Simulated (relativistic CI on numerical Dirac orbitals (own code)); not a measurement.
# Er: one ion under different settings

Aim: see what numerical and physical settings do to the SCF, the total energy and the lowest levels of Er.

Method: Dirac-Coulomb-Breit CI, KLI orbitals optimised for each configuration, model QED (radiative potential, 1s self-energy scaled to tabulated hydrogen-like ionisation energies), numerical settings as typed. Code: relativistic CI on numerical Dirac orbitals (own code) version 3.

### Step 1. What is computed

```
ion            : Er (Er I)
nuclear charge : 68
electrons      : 68
isotope        : A = 166
```

### Step 2. Usual settings

Settings, as recorded:

```ini
atom Er  Z=68  charge=0  electrons=68
nucleus A=166  rms_radius_fm=5.2516
hamiltonian dirac-coulomb  breit=on  qed=on  c_scale=1
orbitals kli  potential=per-configuration
slater_scale 1
correlation none
mixing on
grid step=0.0125 r_max=259.4
scf mixing=0.4 start=green max_iterations=150 tolerance=2e-08 node_fill=0.05
configurations
  [Xe] 4f12 6s2
  [Xe] 4f12 6s 6p
end
```

On the command line:

```bash
$ python run_levels.py task.json out
```

The settings of every run stand in task.json; they run in order.

Main fields of the result record, rounded:

```text
{
  "status": "converged",
  "levels [i, E_cm, J2, conf, term, w_term, w_jj]": [
    [0, 0, 12, "4f12 6s2", "3H", 0.994, 0.907],
    [1, 6061.6358, 8, "4f12 6s2", "3F", 0.5189, 0.9647],
    [2, 7045.9467, 10, "4f12 6s2", "3H", 1, 1],
    [3, 8761.1632, 12, "4f12 6s 6p", "5G*", 0.7639, 0.8032],
    [4, 9684.0871, 14, "4f12 6s 6p", "5I*", 0.411, 0.6298],
    [5, 9693.7398, 12, "4f12 6s 6p", "3I*", 0.4088, 0.6953],
    [6, 9962.9383, 10, "4f12 6s 6p", "3G*", 0.3867, 0.5439],
    [7, 10566.012, 16, "4f12 6s 6p", "5I*", 0.9941, 0.9065],
    [8, 11272.942, 14, "4f12 6s 6p", "5H*", 0.6696, 0.8981],
    [9, 11423.279, 8, "4f12 6s2", "3H", 0.5909, 0.7689],
    [10, 11426.676, 8, "4f12 6s 6p", "3G*", 0.4804, 0.8959],
    [11, 11577.78, 12, "4f12 6s 6p", "3H*", 0.4398, 0.8701],
    [12, 11698.319, 10, "4f12 6s 6p", "3H*", 0.3552, 0.8143],
    [13, 14266.367, 6, "4f12 6s2", "3F", 1, 1],
    "... 16 more rows left out ..."
  ],
  "total_energy [Ha]": -13070.856576,
  "n_levels_all": 151,
  "overlap": 1.5816e-11,
  "scf_iterations": [48, 15],
  "orbital_energies [Ha]": {"1s": -2103.84, "2s": -353.441, "2p1/2": -336.574, "2p3/2": -302.968, "3s": -79.4603, "3p1/2": -72.0805, "3p3/2": -65.0127, "3d3/2": -52.4261, "3d5/2": -50.883, "4s": -15.9996, "4p1/2": -13.0483, "4p3/2": -11.4733, "4d3/2": -6.61877, "4d5/2": -6.33297, "5s": -2.24425, "5p1/2": -1.44933, "5p3/2": -1.25335, "4f5/2": -0.505137, "4f7/2": -0.465476, "6s": -0.486187},
  "configurations [conf, odd, states, E_av_Ha, breit_Ha, qed_Ha]": [
    ["4f12 6s2", 0, 91, -13092.17171, 12.78, 8.614],
    ["4f12 6s 6p", 1, 1092, -13092.10704, 12.78, 8.613]
  ],
  "scf_steps of the first configuration [iteration, E_Ha, residual, outer_eigenvalue_Ha]": [
    [1, -13081.8356, 2.11, -0.2719],
    [2, -13071.06165, 4.77, -0.1887],
    [3, -13090.74852, 1.02, -0.3567],
    [4, -13091.9152, 0.586, -0.3408],
    [5, -13092.07713, 0.432, -0.2769],
    [6, -13092.17064, 0.153, -0.2446],
    [7, -13092.17295, 0.0784, -0.2222],
    [8, -13092.17485, 0.203, -0.1901],
    [9, -13092.17492, 0.199, -0.1952],
    [10, -13092.17458, 0.192, -0.2024],
    ["...", "...", "...", "..."],
    [39, -13092.17173, 9.46e-05, -0.4862],
    [40, -13092.17171, 1.64e-05, -0.4862],
    [41, -13092.17171, 5.64e-06, -0.4862],
    [42, -13092.17171, 2.38e-06, -0.4862],
    [43, -13092.17171, 7.25e-07, -0.4862],
    [44, -13092.17171, 2.75e-07, -0.4862],
    [45, -13092.17171, 1.13e-07, -0.4862],
    [46, -13092.17171, 5.94e-08, -0.4862],
    [47, -13092.17171, 2.8e-08, -0.4862],
    [48, -13092.17171, 3.66e-09, -0.4862]
  ]
}
```

It took 0.66 s on 1 thread, shared host.

### Step 3. Speed-of-light factor 2

Settings: those of step 2 with these lines changed.

```diff
@@ -2,3 +2,3 @@
 nucleus A=166  rms_radius_fm=5.2516
-hamiltonian dirac-coulomb  breit=on  qed=on  c_scale=1
+hamiltonian dirac-coulomb  breit=on  qed=on  c_scale=2
 orbitals kli  potential=per-configuration
```

Results of the run:

```text
{
  "status": "converged",
  "levels [i, E_cm, J2, conf, term, w_term]": [
    [0, 0, 12, "4f12 6s2", "3H", 0.9995],
    [1, 1853.3672, 10, "4f12 6s2", "3H", 1],
    [2, 3189.8841, 8, "4f12 6s2", "3H", 0.9698],
    [3, 7547.7439, 8, "4f12 6s2", "3F", 0.8311],
    [4, 7566.0933, 12, "4f12 6s 6p", "5G*", 0.9597],
    [5, 8054.2965, 16, "4f12 6s 6p", "5I*", 0.9995],
    [6, 8101.0388, 14, "4f12 6s 6p", "5I*", 0.5753],
    [7, 8116.5252, 10, "4f12 6s 6p", "5G*", 0.6021],
    "... 22 more rows left out ..."
  ],
  "total_energy [Ha]": -12624.258446,
  "n_levels_all": 151,
  "overlap": 1.76701e-11,
  "scf_iterations": [14, 14],
  "orbital_energies [Ha]": {"1s": -1993.92, "2s": -324.44, "2p1/2": -309.46, "2p3/2": -302.033, "3s": -72.2869, "3p1/2": -65.5733, "3p3/2": -64.0253, "3d3/2": -51.7717, "3d5/2": -51.3885, "4s": -14.0308, "4p1/2": -11.3343, "4p3/2": -10.9935, "4d3/2": -6.24176, "4d5/2": -6.17122, "5s": -1.70306, "5p1/2": -0.99621, "5p3/2": -0.955058, "4f5/2": -0.301574, "4f7/2": -0.290954, "6s": -0.180503},
  "configurations [conf, odd, states, E_av_Ha, breit_Ha, qed_Ha]": [
    ["4f12 6s2", 0, 91, -12632.64229, 3.028, 5.422],
    ["4f12 6s 6p", 1, 1092, -12632.58645, 3.028, 5.421]
  ],
  "scf_steps of the first configuration [iteration, E_Ha, residual, outer_eigenvalue_Ha]": [
    [1, -12626.7899, 1.78, -0.2332],
    [2, -12632.27846, 0.302, -0.1771],
    [3, -12632.57235, 0.189, -0.179],
    [4, -12632.60298, 0.157, -0.1775],
    [5, -12632.60103, 0.162, -0.1774],
    [6, -12632.64467, 0.0186, -0.1811],
    [7, -12632.64338, 0.00922, -0.1809],
    [8, -12632.64246, 0.00143, -0.1805],
    [9, -12632.64224, 0.000324, -0.1805],
    [10, -12632.64235, 0.000433, -0.1805],
    [11, -12632.64229, 8.9e-06, -0.1805],
    [12, -12632.64229, 6.29e-07, -0.1805],
    [13, -12632.64229, 7.43e-08, -0.1805],
    [14, -12632.64229, 4.94e-09, -0.1805]
  ]
}
```

It took 0.42 s on 1 thread, shared host.

With a scaled speed of light this is not the real ion; the QED potentials keep the true α and change only through the orbitals.

### Step 4. Start potential previous, QED terms off, Breit term off

Settings, as recorded:

```ini
atom Er  Z=68  charge=0  electrons=68
nucleus A=166  rms_radius_fm=5.2516
hamiltonian dirac-coulomb  breit=off  qed=off  c_scale=1
orbitals kli  potential=per-configuration
slater_scale 1
correlation none
mixing on
grid step=0.0125 r_max=259.4
scf mixing=0.4 start=previous max_iterations=150 tolerance=2e-08 node_fill=0.05
configurations
  [Xe] 4f12 6s2
  [Xe] 4f12 6s 6p
end
```

Results of the run:

```text
{
  "status": "converged",
  "levels [i, E_cm, J2, conf, term, w_term]": [
    [0, 0, 12, "4f12 6s2", "3H", 0.9933],
    [1, 5910.2983, 8, "4f12 6s2", "3F", 0.529],
    [2, 7398.9414, 10, "4f12 6s2", "3H", 1],
    [3, 8807.9809, 12, "4f12 6s 6p", "5G*", 0.7607],
    [4, 9738.8505, 14, "4f12 6s 6p", "5I*", 0.4087],
    [5, 9745.4102, 12, "4f12 6s 6p", "3I*", 0.408],
    [6, 10015.994, 10, "4f12 6s 6p", "3G*", 0.3879],
    [7, 10636.649, 16, "4f12 6s 6p", "5I*", 0.9934],
    "... 22 more rows left out ..."
  ],
  "total_energy [Ha]": -13092.255499,
  "n_levels_all": 151,
  "overlap": 1.58189e-11,
  "scf_iterations": [29, 12],
  "orbital_energies [Ha]": {"1s": -2103.84, "2s": -353.441, "2p1/2": -336.574, "2p3/2": -302.968, "3s": -79.4603, "3p1/2": -72.0805, "3p3/2": -65.0127, "3d3/2": -52.4261, "3d5/2": -50.883, "4s": -15.9996, "4p1/2": -13.0483, "4p3/2": -11.4733, "4d3/2": -6.61877, "4d5/2": -6.33297, "5s": -2.24425, "5p1/2": -1.44933, "5p3/2": -1.25335, "4f5/2": -0.505137, "4f7/2": -0.465476, "6s": -0.486187},
  "configurations [conf, odd, states, E_av_Ha, breit_Ha, qed_Ha]": [
    ["4f12 6s2", 0, 91, -13092.17171, 0, 0],
    ["4f12 6s 6p", 1, 1092, -13092.10704, 0, 0]
  ],
  "scf_steps of the first configuration [iteration, E_Ha, residual, outer_eigenvalue_Ha]": [
    [1, -13091.49797, 0.421, -0.1632],
    [2, -13092.04352, 0.169, -0.1729],
    [3, -13092.16346, 0.252, -0.1854],
    [4, -13092.16336, 0.254, -0.1845],
    [5, -13092.16305, 0.25, -0.1911],
    [6, -13092.17223, 0.0201, -0.5178],
    [7, -13092.16872, 0.0313, -0.46],
    [8, -13092.1705, 0.00545, -0.4871],
    [9, -13092.17035, 0.00735, -0.4851],
    [10, -13092.17109, 0.00617, -0.4965],
    ["...", "...", "...", "..."],
    [20, -13092.17165, 0.000173, -0.4862],
    [21, -13092.1717, 3.73e-05, -0.4862],
    [22, -13092.17171, 8.26e-06, -0.4862],
    [23, -13092.17171, 3.79e-06, -0.4862],
    [24, -13092.17171, 2.24e-06, -0.4862],
    [25, -13092.17171, 1.77e-06, -0.4862],
    [26, -13092.17171, 3.76e-07, -0.4862],
    [27, -13092.17171, 1.53e-07, -0.4862],
    [28, -13092.17171, 1.1e-07, -0.4862],
    [29, -13092.17171, 1.22e-08, -0.4862]
  ]
}
```

Wall time 0.42 s (1 thread, shared host).

### Step 5. Potential mixing 0.7

Settings, as recorded:

```ini
atom Er  Z=68  charge=0  electrons=68
nucleus A=166  rms_radius_fm=5.2516
hamiltonian dirac-coulomb  breit=on  qed=on  c_scale=1
orbitals kli  potential=per-configuration
slater_scale 1
correlation none
mixing on
grid step=0.0125 r_max=259.4
scf mixing=0.7 start=green max_iterations=150 tolerance=2e-08 node_fill=0.05
configurations
  [Xe] 4f12 6s2
  [Xe] 4f12 6s 6p
end
```

Results of the run:

```text
{
  "status": "converged",
  "levels [i, E_cm, J2, conf, term, w_term]": [
    [0, 0, 12, "4f12 6s2", "3H", 0.994],
    [1, 6061.6358, 8, "4f12 6s2", "3F", 0.5189],
    [2, 7045.9467, 10, "4f12 6s2", "3H", 1],
    [3, 8761.1641, 12, "4f12 6s 6p", "5G*", 0.7639],
    [4, 9684.088, 14, "4f12 6s 6p", "5I*", 0.411],
    [5, 9693.7407, 12, "4f12 6s 6p", "3I*", 0.4088],
    [6, 9962.9392, 10, "4f12 6s 6p", "3G*", 0.3867],
    [7, 10566.013, 16, "4f12 6s 6p", "5I*", 0.9941],
    "... 22 more rows left out ..."
  ],
  "total_energy [Ha]": -13070.856576,
  "n_levels_all": 151,
  "overlap": 1.58175e-11,
  "scf_iterations": [39, 18],
  "orbital_energies [Ha]": {"1s": -2103.84, "2s": -353.441, "2p1/2": -336.574, "2p3/2": -302.968, "3s": -79.4603, "3p1/2": -72.0805, "3p3/2": -65.0127, "3d3/2": -52.4261, "3d5/2": -50.883, "4s": -15.9996, "4p1/2": -13.0483, "4p3/2": -11.4733, "4d3/2": -6.61877, "4d5/2": -6.33297, "5s": -2.24425, "5p1/2": -1.44933, "5p3/2": -1.25335, "4f5/2": -0.505137, "4f7/2": -0.465476, "6s": -0.486187},
  "configurations [conf, odd, states, E_av_Ha, breit_Ha, qed_Ha]": [
    ["4f12 6s2", 0, 91, -13092.17171, 12.78, 8.614],
    ["4f12 6s 6p", 1, 1092, -13092.10704, 12.78, 8.613]
  ],
  "scf_steps of the first configuration [iteration, E_Ha, residual, outer_eigenvalue_Ha]": [
    [1, -13081.8356, 2.11, -0.2719],
    [2, -13000.5643, 5.59, -0.1543],
    [3, -13091.299, 0.338, -0.5011],
    [4, -13091.49235, 0.898, -0.3951],
    [5, -13092.08135, 0.464, -0.3823],
    [6, -13092.10534, 0.415, -0.3555],
    [7, -13092.15755, 0.261, -0.2802],
    [8, -13092.03471, 0.542, -0.4184],
    [9, -13092.17384, 0.19, -0.2045],
    [10, -13092.17251, 0.194, -0.1997],
    ["...", "...", "...", "..."],
    [30, -13092.17179, 0.000302, -0.4861],
    [31, -13092.17164, 0.000297, -0.4862],
    [32, -13092.17165, 0.000278, -0.4862],
    [33, -13092.17166, 0.000212, -0.4862],
    [34, -13092.17173, 9.89e-05, -0.4862],
    [35, -13092.17171, 2.1e-05, -0.4862],
    [36, -13092.17171, 3.26e-06, -0.4862],
    [37, -13092.17171, 4.38e-07, -0.4862],
    [38, -13092.17171, 4.39e-08, -0.4862],
    [39, -13092.17171, 8.14e-09, -0.4862]
  ]
}
```

Wall time 0.63 s (1 thread, shared host).

### Step 6. The runs side by side

| setting | total energy less usual (Ha) | largest shift of a level among the lowest eight of both runs, same label and place (cm⁻¹) | SCF iterations | time | lowest level | kind of change |
| --- | --- | --- | --- | --- | --- | --- |
| usual | 0 | 0 | 63 | 0.66 s | 4f12 6s2 3H6 | - |
| speed-of-light factor 2 | 447 | 5190 | 28 | 0.42 s | 4f12 6s2 3H6 | unphysical constant |
| start potential previous, QED terms off, Breit term off | -21.4 | 353 | 41 | 0.42 s | 4f12 6s2 3H6 | model term |
| potential mixing 0.7 | 0 | 0 | 57 | 0.63 s | 4f12 6s2 3H6 | numerical |

### Step 7. Outcome

| quantity | value |
| --- | --- |
| lowest level, usual settings | 4f12 6s2 3H6 |
| total energy | -13070.8566 Ha |
| first excitation | 6061.6 cm⁻¹ |

In words: Among the runs whose levels can be followed, they move most under «speed-of-light factor 2» (unphysical constant), by up to 5190 cm⁻¹. No visible change in the result comes from «potential mixing 0.7». Only the listed configurations are in the model. In a near-neutral ion this small CI can misplace whole configurations by 10,000 cm⁻¹ or more, above all where the count of f electrons changes.
